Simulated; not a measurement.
**In2TeO2: a closer look at a trial structure**

The task, for In2TeO2: see whether it has a gap, which orbitals make up the states near it and how charge is shared.

Method: DFT PBE, scalar-relativistic, plane waves, PAW.

1 further run of the same task is left out (set aside as unsound or not needed). Runs told in other sessions of the task aren't counted.

**1. The starting structure**

It takes space group P-6m2 (No. 187, hexagonal). The conventional cell has a = 3.232 Å, b = 3.232 Å, c = 10.614 Å, α = 90.00°, β = 90.00°, γ = 120.00°. In (site symmetry 3m) has 1 O at 2.17 Å in its first shell of neighbours. Around Te (site symmetry -6m2) lie 6 O at 2.41 Å. Around O (site symmetry 3m) lie 1 In at 2.17 Å and 3 Te at 2.41 Å.

Coordinates:

```
CELL_PARAMETERS angstrom
3.23171 0.00000 0.00000
-1.61586 2.79875 0.00000
0.00000 0.00000 10.61386
ATOMIC_POSITIONS crystal
In 0.00000 0.00000 0.34793
In 0.00000 0.00000 0.65207
Te 0.66667 0.33333 0.00000
O 0.00000 0.00000 0.14369
O 0.00000 0.00000 0.85631
```

It is the end of an earlier relaxation with the same method, from a generated guess; it is a trial structure. At a tolerance of 0.05 Å it has space group P-6m2 (No. 187); it has 19.20 Å³/atom, an uncorrected energy of -0.32 eV/atom over the elements.

**2. Bands, states and charges**

File input.yaml:

```yaml
crystal:
  lattice:
    - [3.2317129782, 0.0, 0.0]
    - [-1.6158564891, 2.7987455368, 0.0]
    - [0.0, 0.0, 10.6138586433]
  atoms:
    - { symbol: In, position: [0.0, 0.0, 0.3479262164] }
    - { symbol: In, position: [0.0, 0.0, 0.6520737836] }
    - { symbol: Te, position: [0.6666666667, 0.3333333333, 0.0] }
    - { symbol: O, position: [0.0, 0.0, 0.1436930723] }
    - { symbol: O, position: [0.0, 0.0, 0.8563069277] }
basis:
  ecutwfc: 420
kpoints:
  mp_grid: { grid: [12, 12, 4] }
  band_path:
    path:
      - [[0.0, 0.0, 0.0], [0.5, 0.0, 0.0], [0.33333333, 0.33333333, 0.0], [0.0, 0.0, 0.0], [0.0, 0.0, 0.5], [0.5, 0.0, 0.5], [0.33333333, 0.33333333, 0.5], [0.0, 0.0, 0.5]]
      - [[0.5, 0.0, 0.5], [0.5, 0.0, 0.0]]
      - [[0.33333333, 0.33333333, 0.5], [0.33333333, 0.33333333, 0.0]]
    npoints: 14
hamiltonian:
  xc: pbe
scf:
  occupations: { method: gaussian, width: 0.1 }
  n_extra_bands: 12
output:
  forces: true
  stress: true
  eigenvalues: true
  populations: true
  dos: { projected: true, de: 0.02, nscf_kmesh: { grid: [15, 15, 5] } }
  bader: true
  write_density: true
  write_potential: true
  elf: true
  volumetric_format: npy
```

Launch:

```console
$ dft run input.yaml --threads 1 --pin off --max-ram 2560MiB --backend cpu --events-out ev --progress --plain --runs-dir out
```

The program printed:

```text
Warning: RAYON_NUM_THREADS=1 ignored (pool sized by the plan → 1); use --threads N
scf.n_extra_bands = 12 over 27 filled bands (N_el = 54.0): the run solves 39 bands
Engine: dft, x86_64-unknown-linux-gnu
Pseudopotentials: kind: paw
Pseudopotential: In, paw, valence charge 13, recommended cutoff 420 eV (normal), In.paw
Pseudopotential: Te, paw, valence charge 16, recommended cutoff 420 eV (normal), Te.paw
Pseudopotential: O, paw, valence charge 6, recommended cutoff 420 eV (normal), O.paw
Functional definition: PBE
  parameter kappa = 0.804
  parameter beta = 0.06672455060314922
  exchange = pbe_x(kappa = kappa, mu = beta*pi^2/3)
  correlation = pbe_c(beta = beta)
Crystal: 5 atoms, lattice volume = 96.000 Å³
Basis set: ecut = 420 eV, 1919 PW (Γ), exchange–correlation on 48×48×144 points (8 copies of the dense FFT grid, shifted against one another)
Bands: 39, of which v1, the nominal top of the filled ones, is band 27 counted from 1 (26 counted from 0)
Symmetry: 12 space group operations
Space group: P-6m2 (ITA 187), of the structure as read, at distance tolerance 4.6e-5 Å
k-points: 57 of 576 (time reversal used)
Non-local potential: In, projectors of the file, l = 0: 2, l = 1: 2, l = 2: 2, l = 3: 2
Non-local potential: Te, projectors of the file, l = 0: 2, l = 1: 2, l = 2: 2, l = 3: 2
Non-local potential: O, projectors of the file, l = 0: 2, l = 1: 2, l = 2: 1
PAW form: soft (Blöchl's): semilocal exchange-correlation on the pseudo side does not see the compensation charge
PAW one-centre angular grid: In, 590 points (default); XC on 64 Gauss nodes
PAW one-centre angular grid: Te, 590 points (default); XC on 64 Gauss nodes
PAW one-centre angular grid: O, 110 points (default); XC on 64 Gauss nodes
Initial density: superposition of atomic densities (neutral atoms: chi_scale 0, normalization atom), corrected by the library's trained network
Initial wavefunctions: pseudopotential atomic-orbital guess
Functional: x = pbe(κ = 0.804, μ = 0.2195149727645171), c = pbe(β = 0.06672455060314922)
SCF iter   1: F=—  HF=-19307.181086 eV  |F-HF|=—  |Δ(HF+E_count)|=         —  Δρ=5.61e-3  dr2=1.16e-1  ethr=1.77e-3  ⟨swp⟩=7.1  Hψ=11024  notcnv=0  defer=83
preconditioner: auto → Kerker (q_TF=auto, 2.479 Å⁻¹)  [metal: Δε(μ)=0.026 eV  Ē_g=16.272 eV  σ=0.100 eV  W_gap=0.14  n_scr=26 (ndim 8)  ℏωp=25.1 eV  f_vac=0.002  D(μ)=1.74/eV (n_scr^D=6)]
SCF iter   2: F=—  HF=-19307.175323 eV  |F-HF|=—  |Δ(HF+E_count)|=   5.76e-3  Δρ=3.13e-3  dr2=5.87e-2  ethr=2.15e-4  ⟨swp⟩=1.0  Hψ=2679  notcnv=0  defer=101
SCF iter   3: F=—  HF=-19307.169967 eV  |F-HF|=—  |Δ(HF+E_count)|=   5.36e-3  Δρ=7.08e-4  dr2=3.28e-3  ethr=1.09e-4  ⟨swp⟩=1.0  Hψ=1873  notcnv=0  defer=101
SCF iter   4: F=—  HF=-19307.169611 eV  |F-HF|=—  |Δ(HF+E_count)|=   3.55e-4  Δρ=3.17e-4  dr2=3.06e-4  ethr=6.08e-6  ⟨swp⟩=1.8  Hψ=1957  notcnv=0  defer=101
SCF iter   5: F=—  HF=-19307.169610 eV  |F-HF|=—  |Δ(HF+E_count)|=   1.11e-6  Δρ=1.22e-4  dr2=4.10e-5  ethr=5.67e-7  ⟨swp⟩=2.0  Hψ=2444  notcnv=0  defer=101
SCF iter   6: F=—  HF=-19307.169716 eV  |F-HF|=—  |Δ(HF+E_count)|=   1.06e-4  Δρ=3.44e-5  dr2=2.04e-6  ethr=7.59e-8  ⟨swp⟩=2.2  Hψ=2532  notcnv=0  defer=101
SCF iter   7: F=—  HF=-19307.169717 eV  |F-HF|=—  |Δ(HF+E_count)|=   1.07e-6  Δρ=1.09e-5  dr2=2.95e-7  ethr=3.77e-9  ⟨swp⟩=2.0  Hψ=2802  notcnv=0  defer=101
SCF iter   8: F=-19307.169717 eV  HF=-19307.169717 eV  |F-HF|=1.52e-9  |Δ(HF+E_count)|=   4.24e-8  Δρ=3.21e-6  dr2=1.58e-8  ethr=1.85e-10  ⟨swp⟩=15.0  Hψ=17351  notcnv=0
SCF 1 converged in 8 iterations: F = -19307.169717 eV  dr2 = 1.58e-8
NSCF: frozen V_eff on 129 k-points
NSCF: frozen V_eff on 81 k-points
SCF converged after 8 iterations
Free energy (F): -19307.169717 eV
Harris-Foulkes:  -19307.169717 eV  (|F-HF|=1.52e-9)
Internal energy: -19307.160567 eV  (E = F + TS)
E sigma→0 (E₀):  -19307.165142 eV
Entropy (-TS):   -0.009151 eV (-1.830 meV/atom)
Fermi energy:    9.948614 eV
--- Per-component energies (eV) ---
  E_band       = -301.608688
  E_kinetic    = 1010.618612
  E_local      = -4544.061548  (includes V_loc(G=0)·N_el)
  E_nonlocal   = 518.411162
  E_hartree    = 2126.801102
  E_xc         = -702.275884
  E_vxc        = -490.434489  (∫ρ·V_xc dr)
  E_paw        = -13282.789709  (= ΣΔE_a)
  E_vpaw       = -1049.748972  (= ΣTr[D̂ρ^β])
  E_aug_tail   = 0.004563  (compensation charges beyond the density's cutoff)
  E_ewald      = -4433.868865
  E_smearing   = -0.009151  (= −TS)
  E_closure    = 0.000000  (closes the sum)
  Σ components = -19307.169717   (vs F -19307.169717, Δ=0.00e0)
--- Forces (eV/Å), atoms counted from 1 ---
  atom   1  In     0.00000000     0.00000000     0.00027181
  atom   2  In     0.00000000     0.00000000    -0.00027181
  atom   3  Te     0.00000000     0.00000000     0.00000000
  atom   4  O      0.00000000     0.00000000    -0.00023896
  atom   5  O      0.00000000     0.00000000     0.00023896
  max |Σ_I F_I| component: 2.23e-16 eV/Å
--- Stress (GPa, compression-positive) ---
        0.000307       0.000000       0.000000
        0.000000       0.000307       0.000000
        0.000000       0.000000       0.004466
  P = ⅓ Tr σ = 0.0017 GPa (0.017 kbar)
--- Band table (eV; the first three rows and the last of 57) ---
  k-point 0: bands = ["-28.7537", "-28.6787", "-28.6787", "-28.6399", "-28.6399", "-9.6031", "-8.6905", "-4.7355", "-4.5286", "-4.5286", "-4.5193", "-4.5193", "-4.4271", "-4.2797", "-4.2797", "-4.2223", "-4.2223", "-2.3210", "1.9099", "2.6942", "6.3624", "6.5508", "6.9465", "6.9465", "7.3913", "7.3913", "10.2848", "11.5267", "13.1499", "13.1499", "15.4783", "17.3266", "19.9655", "20.3814", "20.3814", "21.5686", "21.5686", "21.9968", "21.9968"]
  k-point 1: bands = ["-28.7537", "-28.6787", "-28.6787", "-28.6399", "-28.6399", "-9.6021", "-8.6927", "-4.6911", "-4.5286", "-4.5286", "-4.5193", "-4.5193", "-4.4726", "-4.2797", "-4.2797", "-4.2223", "-4.2223", "-2.3180", "1.7530", "2.9952", "5.5855", "6.9471", "6.9471", "7.3807", "7.3907", "7.3907", "9.7543", "12.0193", "13.1502", "13.1502", "15.1080", "17.6610", "20.0317", "20.4535", "20.4535", "21.2872", "21.2872", "21.8817", "22.2301"]
  k-point 2: bands = ["-28.7537", "-28.6787", "-28.6787", "-28.6399", "-28.6399", "-9.6011", "-8.6949", "-4.5926", "-4.5721", "-4.5286", "-4.5286", "-4.5193", "-4.5193", "-4.2796", "-4.2796", "-4.2223", "-4.2223", "-2.3150", "1.6444", "3.2922", "5.1486", "6.9476", "6.9476", "7.3902", "7.3902", "7.9446", "9.2285", "12.4321", "13.1505", "13.1505", "14.7476", "17.9583", "20.1606", "20.5615", "20.5615", "21.0562", "21.0562", "21.2660", "22.2634"]
  k-point 56: bands = ["-28.7222", "-28.6973", "-28.6934", "-28.6141", "-28.6109", "-8.4337", "-8.1118", "-4.4467", "-4.4459", "-4.3913", "-4.3902", "-4.3854", "-4.3833", "-4.3592", "-4.3578", "-4.2578", "-4.1116", "-1.3836", "3.2377", "3.3621", "4.3834", "5.5954", "5.8564", "7.8766", "8.3322", "9.1731", "9.6557", "9.7477", "9.8604", "11.1873", "11.3228", "12.4294", "13.1468", "16.2994", "17.3143", "17.3733", "19.6628", "19.7239", "20.2523"]
--- Löwdin populations: 5 sites ---
  site symbol       q [e]
     0     In     12.7753
     1     In     12.7753
     2     Te     14.7230
     3      O      6.7484
     4      O      6.7484
  spilling = 0.004251 (of n_electrons = 54.000000)
--- Bader charges: 5 sites ---
  site symbol  charge [e]  shift [e]
     0     In      0.3719     0.0001
     1     In      0.3719     0.0001
     2     Te      1.4285     0.0002
     3      O     -1.0862     0.0000
     4      O     -1.0862     0.0000
  estimated error of the sums over rays = 1.6e-4 e
```

Run time: 2.6 min. Hardware: 1 thread of Intel Xeon at 2.50GHz (Skylake/Cascade Lake), shared host; peak memory 0.58 GiB.

Site by site:

```csv
atom,Löwdin electrons,Bader charge (e),Bader volume (Å³)
In1,12.78,+0.37,25.6
In2,12.78,+0.37,25.6
Te3,14.72,+1.43,17.7
O4,6.75,-1.09,13.6
O5,6.75,-1.09,13.6
```

The Löwdin counts miss 0.23 of the 54 electrons, which the atomic orbitals do not span, so they are no charges.

From bands.tsv, the levels nearest the Fermi level at the path's corners, in eV from the Fermi level:

| point | band 24 | band 25 | band 26 | band 27 | band 28 | band 29 | band 30 | band 31 |
| --- | --- | --- | --- | --- | --- | --- | --- | --- |
| Γ | -3.00 | -2.56 | -2.56 | 0.34 | 1.58 | 3.20 | 3.20 | 5.53 |
| M | -2.96 | -2.92 | -1.59 | -0.98 | -0.61 | -0.07 | 2.43 | 2.69 |
| K | -2.15 | -2.08 | -1.02 | 0.08 | 0.37 | 0.98 | 1.06 | 1.13 |
| Γ | -3.00 | -2.56 | -2.56 | 0.34 | 1.58 | 3.20 | 3.20 | 5.53 |
| A | -2.56 | -2.56 | -2.00 | -0.72 | 2.48 | 3.20 | 3.20 | 4.80 |
| L | -2.96 | -2.45 | -2.10 | -1.96 | -0.33 | 0.56 | 2.44 | 2.47 |
| H | -2.07 | -1.62 | -0.78 | -0.29 | -0.20 | -0.09 | 1.24 | 1.37 |
| A | -2.56 | -2.56 | -2.00 | -0.72 | 2.48 | 3.20 | 3.20 | 4.80 |
| L | -2.96 | -2.45 | -2.10 | -1.96 | -0.33 | 0.56 | 2.44 | 2.47 |
| M | -2.96 | -2.92 | -1.59 | -0.98 | -0.61 | -0.07 | 2.43 | 2.69 |
| H | -2.07 | -1.62 | -0.78 | -0.29 | -0.20 | -0.09 | 1.24 | 1.37 |
| K | -2.15 | -2.08 | -1.02 | 0.08 | 0.37 | 0.98 | 1.06 | 1.13 |

Counts of states by energy window (eV from the Fermi level), total and by projection:

```csv
from,to,total,In 5s,In 5p,Te 5p,O 2p
-8,-7,1.03,0.29,0.18,0.22,0.30
-7,-6,1.82,0.43,0.29,0.35,0.67
-6,-5,2.62,0.22,0.24,0.68,1.41
-5,-4,2.58,0.33,0.30,0.41,1.44
-4,-3,3.08,0.25,0.36,0.22,2.15
-3,-2,3.29,0.34,0.48,0.07,2.17
-2,-1,1.59,0.20,0.47,0.08,0.71
-1,0,1.87,0.18,0.58,0.42,0.56
0,1,1.51,0.24,0.49,0.35,0.29
1,2,2.01,0.20,0.70,0.62,0.34
2,3,3.46,0.21,0.76,1.58,0.74
3,4,1.53,0.20,0.57,0.43,0.24
4,5,1.41,0.27,0.82,0.05,0.11
5,6,1.70,0.20,1.12,0.04,0.10
```

Below -8 eV lie 36 or so more states.

Density in a lattice plane of the grid's cell (edges 3.23 and 10.61 Å, at 0.000 of the third edge), which holds In and O.

Values in e/Å³, 12 rows by 6 columns:
```
 1.70  0.71  0.26  0.22  0.26  0.71
 6.29  2.00  0.20  0.06  0.20  2.00
 0.59  0.33  0.10  0.06  0.10  0.33
11.79  3.97  0.39  0.15  0.39  3.97
 2.02  0.82  0.19  0.10  0.19  0.82
 0.15  0.11  0.06  0.04  0.06  0.11
 2.02  0.82  0.19  0.10  0.19  0.82
11.79  3.97  0.39  0.15  0.39  3.97
 0.59  0.33  0.10  0.06  0.10  0.33
 6.29  2.00  0.20  0.06  0.20  2.00
 1.70  0.71  0.26  0.22  0.26  0.71
 0.12  0.20  0.46  0.69  0.46  0.20
```
Columns run along the first of these edges and rows up along the second, over one cell in 6 and 12 even steps from the bottom left corner. Atoms in the plane (fractional): In at (1.00, 0.35), In at (1.00, 0.65), O at (1.00, 0.14), O at (1.00, 0.86).

ELF in the same plane.

Values, 12 rows by 6 columns:
```
0.75 0.60 0.25 0.31 0.25 0.60
0.53 0.82 0.40 0.04 0.40 0.82
0.19 0.17 0.13 0.08 0.13 0.17
0.00 0.11 0.25 0.34 0.25 0.11
0.24 0.29 0.28 0.30 0.28 0.29
0.31 0.27 0.14 0.07 0.14 0.27
0.24 0.29 0.28 0.30 0.28 0.29
0.00 0.11 0.25 0.34 0.25 0.11
0.19 0.17 0.13 0.08 0.13 0.17
0.53 0.82 0.40 0.04 0.40 0.82
0.75 0.60 0.25 0.31 0.25 0.60
0.06 0.18 0.48 0.53 0.46 0.18
```
Columns run along the first of these edges and rows up along the second, over one cell in 6 and 12 even steps from the bottom left corner. Atoms in the plane (fractional): In at (1.00, 0.35), In at (1.00, 0.65), O at (1.00, 0.14), O at (1.00, 0.86).

Both are smooth fields of the valence electrons: close to the nuclei they are not physical.

Maxima of ELF outside the ion cores: 0.83 beside O, off the lines to its neighbours, 0.7 Å from O; 0.83 in the shell around O, 0.6 Å from O; 0.58 beside Te, off the lines to its neighbours, 1.3 Å from Te.

**3. Changed: accuracy high**

File input.yaml:

```yaml
crystal:
  lattice:
    - [3.2317129782, 0.0, 0.0]
    - [-1.6158564891, 2.7987455368, 0.0]
    - [0.0, 0.0, 10.6138586433]
  atoms:
    - { symbol: In, position: [0.0, 0.0, 0.3479262164] }
    - { symbol: In, position: [0.0, 0.0, 0.6520737836] }
    - { symbol: Te, position: [0.6666666667, 0.3333333333, 0.0] }
    - { symbol: O, position: [0.0, 0.0, 0.1436930723] }
    - { symbol: O, position: [0.0, 0.0, 0.8563069277] }
basis:
  ecutwfc: 420
kpoints:
  mp_grid: { grid: [12, 12, 4] }
hamiltonian:
  xc: pbe
scf:
  occupations: { method: gaussian, width: 0.1 }
output:
  forces: true
  eigenvalues: true
  stress: true
accuracy: high
```

Launch:

```console
$ dft run input.yaml --threads 1 --pin off --max-ram 2560MiB --backend cpu --events-out ev --progress --plain --runs-dir out
```

The program printed, cut to the lines that bear on the results:

```text
Warning: RAYON_NUM_THREADS=1 ignored (pool sized by the plan → 1); use --threads N
[...]
Pseudopotentials: kind: paw
Pseudopotential: In, paw, valence charge 13, recommended cutoff 420 eV (normal), In.paw
Pseudopotential: Te, paw, valence charge 16, recommended cutoff 420 eV (normal), Te.paw
Pseudopotential: O, paw, valence charge 6, recommended cutoff 420 eV (normal), O.paw
Functional definition: PBE
[...]
Crystal: 5 atoms, lattice volume = 96.000 Å³
Basis set: ecut = 420 eV, 1919 PW (Γ), exchange–correlation on 50×50×162 points (8 copies of the dense FFT grid, shifted against one another)
Bands: 33, of which v1, the nominal top of the filled ones, is band 27 counted from 1 (26 counted from 0)
Symmetry: 12 space group operations
Space group: P-6m2 (ITA 187), of the structure as read, at distance tolerance 4.6e-5 Å
k-points: 57 of 576 (time reversal used)
[...]
SCF iter   1: F=—  HF=-19307.181282 eV  |F-HF|=—  |Δ(HF+E_count)|=         —  Δρ=5.58e-3  dr2=1.16e-1  ethr=1.77e-3  ⟨swp⟩=7.1  Hψ=8892  notcnv=0
[...]
SCF iter  11: F=-19307.169717 eV  HF=-19307.169717 eV  |F-HF|=1.46e-11  |Δ(HF+E_count)|=  8.00e-11  Δρ=8.68e-8  dr2=1.22e-11  ethr=1.00e-12  ⟨swp⟩=4.2  Hψ=6399  notcnv=0
[...]
SCF converged after 11 iterations
Free energy (F): -19307.169717 eV
[...]
E sigma→0 (E₀):  -19307.165142 eV
Entropy (-TS):   -0.009151 eV (-1.830 meV/atom)
Fermi energy:    9.948614 eV
[...]
--- Forces (eV/Å), atoms counted from 1 ---
  atom   1  In     0.00000000     0.00000000     0.00031155
  atom   2  In    -0.00000000     0.00000000    -0.00031155
  atom   3  Te     0.00000000     0.00000000     0.00000000
  atom   4  O     -0.00000000     0.00000000    -0.00021474
  atom   5  O     -0.00000000     0.00000000     0.00021474
[...]
--- Stress (GPa, compression-positive) ---
        0.000336      -0.000000       0.000000
        0.000000       0.000336       0.000000
        0.000000       0.000000       0.004252
  P = ⅓ Tr σ = 0.0016 GPa (0.016 kbar)
--- Band table (eV; the first three rows and the last of 57) ---
[...]
```

Wall time 30 s (1 thread of Intel Xeon at 2.50GHz (Skylake/Cascade Lake), shared host); peak memory 0.45 GiB.

```csv
run,ending,energy change,pressure (GPa),gap (eV),force (eV/Å),cycles,time
step 2,converged,0,0.0,0.00,0.00,8,2.6 min
variant,converged,0.0 meV/atom,0.0,0.00,0.00,11,30 s
```

Changing the accuracy level leaves the energy as it was (0.0 meV/atom).

**4. What came out**

| quantity | value |
| --- | --- |
| gap | none (metal) |
| states at the Fermi level | 1.65 per eV per cell |
| Bader charges | In +0.37, Te +1.43, O -1.09 e |

**Reading.** Bands cross the Fermi level: a metal at this level of theory. Of the projected weight within 0.25 eV of the Fermi level, the largest part is In 5p (29 %) and O 2p (29 %). Bader charges go up to 1.4 e. These runs have no spin-orbit coupling; with Te it would split and shift bands.
